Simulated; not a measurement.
# NbHg3O4: one candidate structure

Aim: relax NbHg3O4 from this start, BaMg4Si3 type (P4/mmm, No. 123), and see where it ends.

Computed with an electronic-structure code (DFT PBE, scalar-relativistic, plane waves, PAW, unless a step's input says otherwise).

2 further runs of the same task are left out: 2 that didn't finish.

## 1. The structure to begin with

The structure is tetragonal, space group P4/mmm (No. 123). The conventional cell has a = 4.192 Å, b = 4.192 Å, c = 7.831 Å, α = 90.00°, β = 90.00°, γ = 90.00°. Nb (site symmetry 4/mmm) has 8 Hg at 3.17 Å and 8 O at 3.25 Å in its first shell of neighbours. Hg (site symmetry 4/mmm) has 8 O at 2.54 Å in its first shell of neighbours. Hg (site symmetry 4mm) is surrounded by 1 Hg at 2.23 Å and 4 O at 2.50 Å. Around O (site symmetry 2mm) lie 4 Hg at 2.50 to 2.54 Å and 2 Nb at 3.25 Å.

Structure file:

```xyz
8
Lattice="4.1917 0.0000 0.0000 0.0000 4.1917 0.0000 0.0000 0.0000 7.8307" Properties=species:S:1:pos:R:3 pbc="T T T"
Nb    0.0000    0.0000    0.0000
Hg    0.0000    0.0000    3.9153
Hg    2.0958    2.0958    1.1174
Hg    2.0958    2.0958    6.7132
O     0.0000    2.0958    2.4870
O     2.0958    0.0000    2.4870
O     0.0000    2.0958    5.3437
O     2.0958    0.0000    5.3437
```

## 2. Probe: one point at the start

Input file input.yaml:

```yaml
crystal:
  lattice:
    - [4.1916601796, 0.0, 0.0]
    - [0.0, 4.1916601796, 0.0]
    - [0.0, 0.0, 7.8306738474]
  atoms:
    - { symbol: Nb, position: [0.0, 0.0, 0.0] }
    - { symbol: Hg, position: [0.0, 0.0, 0.5] }
    - { symbol: Hg, position: [0.5, 0.5, 0.1427] }
    - { symbol: Hg, position: [0.5, 0.5, 0.8573] }
    - { symbol: O, position: [0.0, 0.5, 0.3176] }
    - { symbol: O, position: [0.5, 0.0, 0.3176] }
    - { symbol: O, position: [0.0, 0.5, 0.6824] }
    - { symbol: O, position: [0.5, 0.0, 0.6824] }
basis:
  ecutwfc: 420
kpoints:
  mp_grid: { grid: [4, 4, 4] }
hamiltonian:
  xc: pbe
scf:
  occupations: { method: gaussian, width: 0.1 }
  lower_state_search: "off"
output:
  forces: true
  stress: true
  eigenvalues: true
```

Launch:

```
$ dft run input.yaml --threads 1 --pin off --max-ram 2560MiB --backend cpu --events-out ev --progress --plain --runs-dir out
```

The program printed, shortened:

```text
[...]
SCF converged after 8 iterations
Free energy (F): -48246.265630 eV
[...]
E sigma→0 (E₀):  -48246.243493 eV
Entropy (-TS):   -0.044274 eV (-5.534 meV/atom)
Fermi energy:    9.874778 eV
[...]
--- Forces (eV/Å), atoms counted from 1 ---
  atom   1  Nb     0.00000000     0.00000000     0.00000000
  atom   2  Hg     0.00000000     0.00000000     0.00000000
  atom   3  Hg     0.00000000     0.00000000    10.71777821
  atom   4  Hg     0.00000000     0.00000000   -10.71777821
  atom   5  O      0.00000000     0.00000000    -1.52426938
  atom   6  O      0.00000000     0.00000000    -1.52426938
  atom   7  O      0.00000000     0.00000000     1.52426938
  atom   8  O      0.00000000     0.00000000     1.52426938
[...]
--- Stress (GPa, compression-positive) ---
      -11.772879       0.000000       0.000000
        0.000000     -11.772879       0.000000
        0.000000       0.000000       3.202143
  P = ⅓ Tr σ = -6.7812 GPa (-67.812 kbar)
--- Band table (eV; the first three rows and the last of 18) ---
[...]
```

It took 2 s on 1 thread of AMD EPYC 9R45 (Zen 5), shared host; peak memory 0.51 GiB.

From the probe: pressure -6.8 GPa, largest force 10.72 eV/Å, gap on this mesh none (metal). With stress or forces this large, a rough relaxation on a coarse mesh goes ahead of the careful one.

## 3. A loose first relaxation

input.yaml: that of step 2 with these lines changed.

```diff
@@ -17,3 +17,3 @@
 kpoints:
-  mp_grid: { grid: [4, 4, 4] }
+  mp_grid: { grid: [4, 4, 2] }
 hamiltonian:
@@ -27 +27,6 @@
   eigenvalues: true
+relax:
+  adjacent_minimum: "off"
+  f_tol: 0.04
+  max_steps: 70
+  cell: { stress_tol: 0.4 }
```

Launch:

```
$ dft run input.yaml --threads 1 --pin off --max-ram 2560MiB --backend cpu --events-out ev --progress --plain --runs-dir out
```

The program printed:

```text
Warning: RAYON_NUM_THREADS=1 ignored (pool sized by the plan → 1); use --threads N
Engine: dft, x86_64-unknown-linux-gnu
Pseudopotentials: kind: paw
Pseudopotential: Nb, paw, valence charge 13, recommended cutoff 420 eV (normal), Nb.paw
Pseudopotential: Hg, paw, valence charge 20, recommended cutoff 420 eV (normal), Hg.paw
Pseudopotential: O, paw, valence charge 6, recommended cutoff 420 eV (normal), O.paw
Functional definition: PBE
  parameter kappa = 0.804
  parameter beta = 0.06672455060314922
  exchange = pbe_x(kappa = kappa, mu = beta*pi^2/3)
  correlation = pbe_c(beta = beta)
Crystal: 8 atoms, lattice volume = 137.585 Å³
Basis set: ecut = 420 eV, 2655 PW (Γ), exchange–correlation on 60×60×108 points (8 copies of the dense FFT grid, shifted against one another)
Bands: 59, of which v1, the nominal top of the filled ones, is band 49 counted from 1 (48 counted from 0)
Symmetry: 16 space group operations
Space group: P4/mmm (ITA 123), of the structure as read, at distance tolerance 5.2e-5 Å
k-points: 12 of 32
Non-local potential: Nb, projectors of the file, l = 0: 3, l = 1: 2, l = 2: 2, l = 3: 1
Non-local potential: Hg, projectors of the file, l = 0: 3, l = 1: 2, l = 2: 2, l = 3: 1
Non-local potential: O, projectors of the file, l = 0: 2, l = 1: 2, l = 2: 1
PAW form: soft (Blöchl's): semilocal exchange-correlation on the pseudo side does not see the compensation charge
PAW one-centre angular grid: Nb, 590 points (default); XC on 64 Gauss nodes
PAW one-centre angular grid: Hg, 590 points (default); XC on 64 Gauss nodes
PAW one-centre angular grid: O, 110 points (default); XC on 64 Gauss nodes
Initial density: superposition of atomic densities (neutral atoms: chi_scale 0, normalization atom), corrected by the library's trained network
Initial wavefunctions: pseudopotential atomic-orbital guess
Functional: x = pbe(κ = 0.804, μ = 0.2195149727645171), c = pbe(β = 0.06672455060314922)
SCF iter   1: F=—  HF=-48246.269635 eV  |F-HF|=—  |Δ(HF+E_count)|=         —  Δρ=1.40e-2  dr2=8.06e-1  ethr=1.77e-3  ⟨swp⟩=6.0  Hψ=2634  notcnv=0  defer=3
preconditioner: auto → LDOS  [metal: Δε(μ)=0.018 eV  Ē_g=8.484 eV  σ=0.100 eV  W_gap=0.10  n_scr=38 (ndim 8)  ℏωp=25.5 eV  f_vac=0.048  D(μ)=6.62/eV (n_scr^D=54)  β→1.0]
SCF iter   2: F=—  HF=-48246.260331 eV  |F-HF|=—  |Δ(HF+E_count)|=   9.30e-3  Δρ=1.23e-2  dr2=6.17e-1  ethr=8.31e-4  ⟨swp⟩=2.0  Hψ=844  notcnv=0  defer=16
SCF iter   3: F=—  HF=-48246.243902 eV  |F-HF|=—  |Δ(HF+E_count)|=   1.64e-2  Δρ=2.38e-3  dr2=1.44e-2  ethr=6.36e-4  ⟨swp⟩=1.0  Hψ=673  notcnv=0  defer=16
SCF iter   4: F=—  HF=-48246.243428 eV  |F-HF|=—  |Δ(HF+E_count)|=   4.75e-4  Δρ=6.81e-4  dr2=5.21e-4  ethr=1.49e-5  ⟨swp⟩=1.5  Hψ=679  notcnv=0  defer=16
SCF iter   5: F=—  HF=-48246.243365 eV  |F-HF|=—  |Δ(HF+E_count)|=   6.25e-5  Δρ=1.63e-4  dr2=2.64e-5  ethr=5.37e-7  ⟨swp⟩=2.0  Hψ=1054  notcnv=0  defer=16
SCF iter   6: F=—  HF=-48246.243142 eV  |F-HF|=—  |Δ(HF+E_count)|=   2.23e-4  Δρ=5.97e-5  dr2=8.66e-6  ethr=2.72e-8  ⟨swp⟩=2.0  Hψ=1093  notcnv=0  defer=16
SCF iter   7: F=—  HF=-48246.243143 eV  |F-HF|=—  |Δ(HF+E_count)|=   1.08e-6  Δρ=2.80e-5  dr2=2.62e-6  ethr=8.93e-9  ⟨swp⟩=1.6  Hψ=680  notcnv=0  defer=16
SCF iter   8: F=—  HF=-48246.243143 eV  |F-HF|=—  |Δ(HF+E_count)|=   5.52e-8  Δρ=6.30e-6  dr2=1.50e-7  ethr=2.70e-9  ⟨swp⟩=1.0  Hψ=673  notcnv=0  defer=16
SCF iter   9: F=-48246.243143 eV  HF=-48246.243143 eV  |F-HF|=4.37e-10  |Δ(HF+E_count)|=   3.40e-9  Δρ=9.17e-7  dr2=7.27e-10  ethr=1.03e-10  ⟨swp⟩=8.9  Hψ=2477  notcnv=0
SCF 1 converged in 9 iterations: F = -48246.243143 eV  dr2 = 7.27e-10
relax step   1: F+E_penalty+E_count = -48246.24314291 eV  Δ(F+E_penalty+E_count) = +0.000e0 eV  max|allowed force component| = 1.070e1 eV/Å  Δτ_max = 0.0000 Å  P = -6.780 GPa  Ω = 137.585 Å³  (9 SCF iters, dr2 threshold 1.00e-7 eV, accepted)
[... from here on, the SCF cycles and remarks between the steps are left out ...]
relax step   2: F+E_penalty+E_count = -48248.91681137 eV  Δ(F+E_penalty+E_count) = -2.674e0 eV  max|allowed force component| = 1.753e0 eV/Å  Δτ_max = 0.1949 Å  P = -9.275 GPa  Ω = 132.008 Å³  energy of the carried Pulay correction = +1.363e-2 eV  (10 SCF iters, dr2 threshold 8.00e-7 eV, accepted)
relax step   3: F+E_penalty+E_count = -48249.78490855 eV  Δ(F+E_penalty+E_count) = -8.681e-1 eV  max|allowed force component| = 2.695e-1 eV/Å  Δτ_max = 0.1192 Å  P = +2.476 GPa  Ω = 119.478 Å³  energy of the carried Pulay correction = +4.642e-2 eV  (7 SCF iters, dr2 threshold 8.00e-7 eV, accepted)
relax step   4: F+E_penalty+E_count = -48250.17375616 eV  Δ(F+E_penalty+E_count) = -3.888e-1 eV  max|allowed force component| = 7.592e-1 eV/Å  Δτ_max = 0.0638 Å  P = +1.776 GPa  Ω = 120.869 Å³  energy of the carried Pulay correction = +4.263e-2 eV  (8 SCF iters, dr2 threshold 8.00e-7 eV, accepted)
relax step   5: F+E_penalty+E_count = -48250.88332748 eV  Δ(F+E_penalty+E_count) = -7.096e-1 eV  max|allowed force component| = 1.680e0 eV/Å  Δτ_max = 0.1380 Å  P = +0.257 GPa  Ω = 122.073 Å³  energy of the carried Pulay correction = +3.937e-2 eV  (8 SCF iters, dr2 threshold 8.00e-7 eV, accepted)
relax step   6: F+E_penalty+E_count = -48251.77903939 eV  Δ(F+E_penalty+E_count) = -8.957e-1 eV  max|allowed force component| = 2.870e0 eV/Å  Δτ_max = 0.1601 Å  P = -1.264 GPa  Ω = 121.451 Å³  energy of the carried Pulay correction = +4.105e-2 eV  (9 SCF iters, dr2 threshold 8.00e-7 eV, accepted)
relax step   7: F+E_penalty+E_count = -48252.61428762 eV  Δ(F+E_penalty+E_count) = -8.352e-1 eV  max|allowed force component| = 3.462e0 eV/Å  Δτ_max = 0.1944 Å  P = -2.385 GPa  Ω = 119.381 Å³  energy of the carried Pulay correction = +4.669e-2 eV  (10 SCF iters, dr2 threshold 8.00e-7 eV, accepted)
relax step   8: F+E_penalty+E_count = -48253.56848377 eV  Δ(F+E_penalty+E_count) = -9.542e-1 eV  max|allowed force component| = 2.182e0 eV/Å  Δτ_max = 0.1906 Å  P = -0.085 GPa  Ω = 118.099 Å³  energy of the carried Pulay correction = +5.023e-2 eV  (10 SCF iters, dr2 threshold 8.00e-7 eV, accepted)
relax step   9: F+E_penalty+E_count = -48254.51057415 eV  Δ(F+E_penalty+E_count) = -9.421e-1 eV  max|allowed force component| = 1.187e0 eV/Å  Δτ_max = 0.1636 Å  P = +0.634 GPa  Ω = 119.273 Å³  energy of the carried Pulay correction = +4.698e-2 eV  (11 SCF iters, dr2 threshold 8.00e-7 eV, accepted)
relax step  10: F+E_penalty+E_count = -48255.57122238 eV  Δ(F+E_penalty+E_count) = -1.061e0 eV  max|allowed force component| = 1.842e0 eV/Å  Δτ_max = 0.1953 Å  P = -0.868 GPa  Ω = 120.938 Å³  energy of the carried Pulay correction = +4.244e-2 eV  (9 SCF iters, dr2 threshold 8.00e-7 eV, accepted)
relax step  11: F+E_penalty+E_count = -48256.96116204 eV  Δ(F+E_penalty+E_count) = -1.390e0 eV  max|allowed force component| = 1.530e0 eV/Å  Δτ_max = 0.1924 Å  P = -3.600 GPa  Ω = 121.240 Å³  energy of the carried Pulay correction = +4.162e-2 eV  (9 SCF iters, dr2 threshold 8.00e-7 eV, accepted)
relax step  12: F+E_penalty+E_count = -48258.33446070 eV  Δ(F+E_penalty+E_count) = -1.373e0 eV  max|allowed force component| = 9.496e-1 eV/Å  Δτ_max = 0.1581 Å  P = -3.037 GPa  Ω = 118.056 Å³  energy of the carried Pulay correction = +5.035e-2 eV  (8 SCF iters, dr2 threshold 8.00e-7 eV, accepted)
relax step  13: F+E_penalty+E_count = -48259.32527360 eV  Δ(F+E_penalty+E_count) = -9.908e-1 eV  max|allowed force component| = 6.831e-1 eV/Å  Δτ_max = 0.0789 Å  P = -1.487 GPa  Ω = 113.633 Å³  energy of the carried Pulay correction = +6.284e-2 eV  (8 SCF iters, dr2 threshold 8.00e-7 eV, accepted)
relax step  14: F+E_penalty+E_count = -48259.46980258 eV  Δ(F+E_penalty+E_count) = -1.445e-1 eV  max|allowed force component| = 9.826e-1 eV/Å  Δτ_max = 0.1221 Å  P = +9.331 GPa  Ω = 107.489 Å³  energy of the carried Pulay correction = +8.095e-2 eV  (8 SCF iters, dr2 threshold 8.00e-7 eV, accepted)
relax step  15: F+E_penalty+E_count = -48259.79093518 eV  Δ(F+E_penalty+E_count) = -3.211e-1 eV  max|allowed force component| = 2.838e-1 eV/Å  Δτ_max = 0.0908 Å  P = -1.245 GPa  Ω = 115.859 Å³  energy of the carried Pulay correction = +5.650e-2 eV  (7 SCF iters, dr2 threshold 8.00e-7 eV, accepted)
relax step  16: F+E_penalty+E_count = -48259.80961989 eV  Δ(F+E_penalty+E_count) = -1.868e-2 eV  max|allowed force component| = 5.449e-1 eV/Å  Δτ_max = 0.0911 Å  P = +2.256 GPa  Ω = 115.369 Å³  energy of the carried Pulay correction = +5.789e-2 eV  (7 SCF iters, dr2 threshold 8.00e-7 eV, accepted)
relax step  17: F+E_penalty+E_count = -48259.83868624 eV  Δ(F+E_penalty+E_count) = -2.907e-2 eV  max|allowed force component| = 8.663e-2 eV/Å  Δτ_max = 0.0157 Å  P = -0.471 GPa  Ω = 117.408 Å³  energy of the carried Pulay correction = +5.215e-2 eV  (6 SCF iters, dr2 threshold 8.00e-7 eV, accepted)
relax step  18: F+E_penalty+E_count = -48259.84218899 eV  Δ(F+E_penalty+E_count) = -3.503e-3 eV  max|allowed force component| = 1.526e-2 eV/Å  Δτ_max = 0.0119 Å  P = -0.119 GPa  Ω = 116.873 Å³  energy of the carried Pulay correction = +5.364e-2 eV  (6 SCF iters, dr2 threshold 6.02e-7 eV, accepted)
relax step  19: F+E_penalty+E_count = -48259.91029113 eV  Δ(F+E_penalty+E_count) = -6.810e-2 eV  max|allowed force component| = 1.365e-2 eV/Å  Δτ_max = 0.0000 Å  P = +0.529 GPa  Ω = 116.873 Å³  stress off target by 2.36e0 GPa  SCF on the basis re-selected at this cell (its energy is not comparable with the rows above)  (7 SCF iters)
relax step  20: F+E_penalty+E_count = -48259.93388115 eV  Δ(F+E_penalty+E_count) = -2.359e-2 eV  max|allowed force component| = 6.112e-2 eV/Å  Δτ_max = 0.0319 Å  P = +0.887 GPa  Ω = 117.779 Å³  energy of the carried Pulay correction = -1.527e-3 eV  (6 SCF iters, dr2 threshold 8.00e-7 eV, accepted)
relax step  21: F+E_penalty+E_count = -48259.93614013 eV  Δ(F+E_penalty+E_count) = -2.259e-3 eV  max|allowed force component| = 1.316e-2 eV/Å  Δτ_max = 0.0053 Å  P = -0.125 GPa  Ω = 118.558 Å³  energy of the carried Pulay correction = -3.888e-3 eV  (6 SCF iters, dr2 threshold 8.00e-7 eV, accepted)
relax step  22: F+E_penalty+E_count = -48259.94242079 eV  Δ(F+E_penalty+E_count) = -6.281e-3 eV  max|allowed force component| = 1.230e-2 eV/Å  Δτ_max = 0.0000 Å  P = -0.049 GPa  Ω = 118.558 Å³  stress off target by 2.38e-1 GPa  SCF on the basis re-selected at this cell (its energy is not comparable with the rows above)  (6 SCF iters)
basis re-selected at this cell: Δ(F+E_penalty+E_count) = -6.281e-3 eV, ΔP = +0.076 GPa vs the last step (what re-selecting the basis moved, of the pressure what is left beyond the Pulay correction that the steps carried, after the strain that the cell walked since its last selection, with what the two solves' SCF thresholds leave and, on support functions, any second-order correction that the steps lacked; it is no measure of the basis error at this ecutwfc). The dense FFT grid was sized anew with the basis: this SCF ran on 24×24×64 points, the steps before it on 25×25×64, so part of this shift can come from that change (see relax.cell in the input reference). This SCF's stress stands 2.38e-1 GPa from its target on what of the cell is left free (relax.cell.stress_tol is 4.00e-1 GPa) and its largest allowed force component is 1.23e-2 eV/Å (relax.f_tol is 4.00e-2 eV/Å): within both
SCF converged after 6 iterations
Free energy (F): -48259.942421 eV
Harris-Foulkes:  -48259.942421 eV  (|F-HF|=3.42e-10)
Internal energy: -48259.927276 eV  (E = F + TS)
E sigma→0 (E₀):  -48259.934848 eV
Entropy (-TS):   -0.015145 eV (-1.893 meV/atom)
Fermi energy:    12.756262 eV
--- Per-component energies (eV) ---
  E_band       = -1283.646891
  E_kinetic    = 2896.094874
  E_local      = -9579.123565  (includes V_loc(G=0)·N_el)
  E_nonlocal   = 527.081656
  E_hartree    = 3906.587730
  E_xc         = -1128.862917
  E_vxc        = -1372.407329  (∫ρ·V_xc dr)
  E_paw        = -33535.164509  (= ΣΔE_a)
  E_vpaw       = -1568.480627  (= ΣTr[D̂ρ^β])
  E_aug_tail   = 0.012452  (compensation charges beyond the density's cutoff)
  E_ewald      = -11346.552997
  E_smearing   = -0.015145  (= −TS)
  E_closure    = 0.000000  (closes the sum)
  Σ components = -48259.942421   (vs F -48259.942421, Δ=0.00e0)
--- Forces (eV/Å), atoms counted from 1 ---
  atom   1  Nb     0.00000000     0.00000000     0.00000000
  atom   2  Hg     0.00000000     0.00000000     0.00000000
  atom   3  Hg     0.00000000     0.00000000     0.00063191
  atom   4  Hg     0.00000000     0.00000000    -0.00063191
  atom   5  O     -0.00000000     0.00000000    -0.01230016
  atom   6  O      0.00000000     0.00000000    -0.01230016
  atom   7  O      0.00000000     0.00000000     0.01230016
  atom   8  O      0.00000000     0.00000000     0.01230016
  max |Σ_I F_I| component: 8.33e-17 eV/Å
--- Stress (GPa, compression-positive) ---
       -0.192654       0.000000       0.000000
        0.000000      -0.192654       0.000000
        0.000000       0.000000       0.238321
  P = ⅓ Tr σ = -0.0490 GPa (-0.490 kbar)
--- Band table (eV; the first three rows and the last of 12) ---
  k-point 0: bands = ["-101.8381", "-101.1939", "-101.1939", "-50.2846", "-50.2770", "-50.2770", "-49.6724", "-49.6724", "-49.6723", "-49.6723", "-49.6677", "-49.6667", "-43.2239", "-19.2910", "-19.1036", "-19.1036", "-5.9193", "-4.6935", "-4.3408", "-3.2532", "4.9134", "5.4386", "5.5890", "5.9156", "5.9156", "6.3092", "6.3260", "6.3260", "6.3401", "6.3464", "6.3496", "6.5571", "6.5571", "7.0456", "7.0718", "7.3115", "7.7047", "8.0871", "8.0871", "8.4852", "9.3410", "9.6597", "9.6597", "12.0995", "12.0995", "12.2774", "12.2774", "12.4894", "12.5668", "14.1211", "14.1957", "16.1936", "18.8300", "18.9511", "18.9511", "18.9611", "18.9611", "20.4261", "20.5649"]
[... 3 lines left out ...]
--- Relaxed structure (20 steps of the walk, 20 accepted, 2 SCFs on fresh bases) ---
  F+E_penalty+E_count = -48259.94242079 eV   max|allowed force component| = 1.230e-2 eV/Å   (the final SCF, on the basis selected at the relaxed cell)
  cell:  # Å, volume = 118.5576 Å³
    - [3.578032733467307, 6.391859620953364e-33, 0.0]
    - [5.140853456607752e-33, 3.578032733467307, 0.0]
    - [0.0, 0.0, 9.260638582579215]
  atoms:
    - { symbol: Nb, position: [3.8172310121122855e-33, 1.778191518474963e-34, 2.3779782781556253e-18] }
    - { symbol: Hg, position: [1.910577159108081e-33, 2.0025406881033964e-34, 0.5] }
    - { symbol: Hg, position: [0.5, 0.5, 0.2957823130729013] }
    - { symbol: Hg, position: [0.5, 0.5, 0.7042176869270986] }
    - { symbol: O, position: [-1.822211629920682e-33, 0.5, 0.12679471095811878] }
    - { symbol: O, position: [0.5, -2.2565039481227827e-34, 0.12679471095811887] }
    - { symbol: O, position: [-1.9284633966567082e-33, 0.5, 0.8732052890418813] }
    - { symbol: O, position: [0.5, -2.2959894019773875e-34, 0.8732052890418813] }
```

It took 37 s on 1 thread of AMD EPYC 9R45 (Zen 5), shared host; peak memory 0.51 GiB.

Step by step:

```csv
step,energy from step 1 (eV/cell),largest force component (eV/Å),pressure (GPa),volume (Å³)
1,0.0000,10.7036,-6.78,137.59
2,-2.6737,1.7526,-9.27,132.01
3,-3.5418,0.2695,2.48,119.48
4,-3.9306,0.7592,1.78,120.87
5,-4.6402,1.6798,0.26,122.07
6,-5.5359,2.8698,-1.26,121.45
7,-6.3711,3.4618,-2.39,119.38
8,-7.3253,2.1825,-0.09,118.10
9,-8.2674,1.1870,0.63,119.27
10,-9.3281,1.8422,-0.87,120.94
11,-10.7180,1.5296,-3.60,121.24
12,-12.0913,0.9496,-3.04,118.06
13,-13.0821,0.6831,-1.49,113.63
14,-13.2267,0.9826,9.33,107.49
15,-13.5478,0.2838,-1.24,115.86
16,-13.5665,0.5449,2.26,115.37
17,-13.5955,0.0866,-0.47,117.41
18,-13.5990,0.0153,-0.12,116.87
19,-13.6671,0.0136,0.53,116.87
20,-13.6907,0.0611,0.89,117.78
21,-13.6930,0.0132,-0.13,118.56
22,-13.6993,0.0123,-0.05,118.56
```

Step 1 is the start. Steps 19, 22 each repeat the geometry before them on a plane-wave basis chosen anew, so the energy can jump there without any move.

|  | before | after | change |
| --- | --- | --- | --- |
| a (Å) | 4.192 | 3.578 | -14.6 % |
| b (Å) | 4.192 | 3.578 | -14.6 % |
| c (Å) | 7.831 | 9.261 | +18.3 % |
| volume (Å³/atom) | 17.20 | 14.82 | -13.8 % |
| shortest distance (Å) | 2.235 | 2.140 | -4.2 % |
| space group (0.01 Å) | P4/mmm | P4/mmm | same |

Forces and stress were held to the start's 16 operations: a distortion of lower symmetry was not tested.

(Part 1 of 2 ends here.)
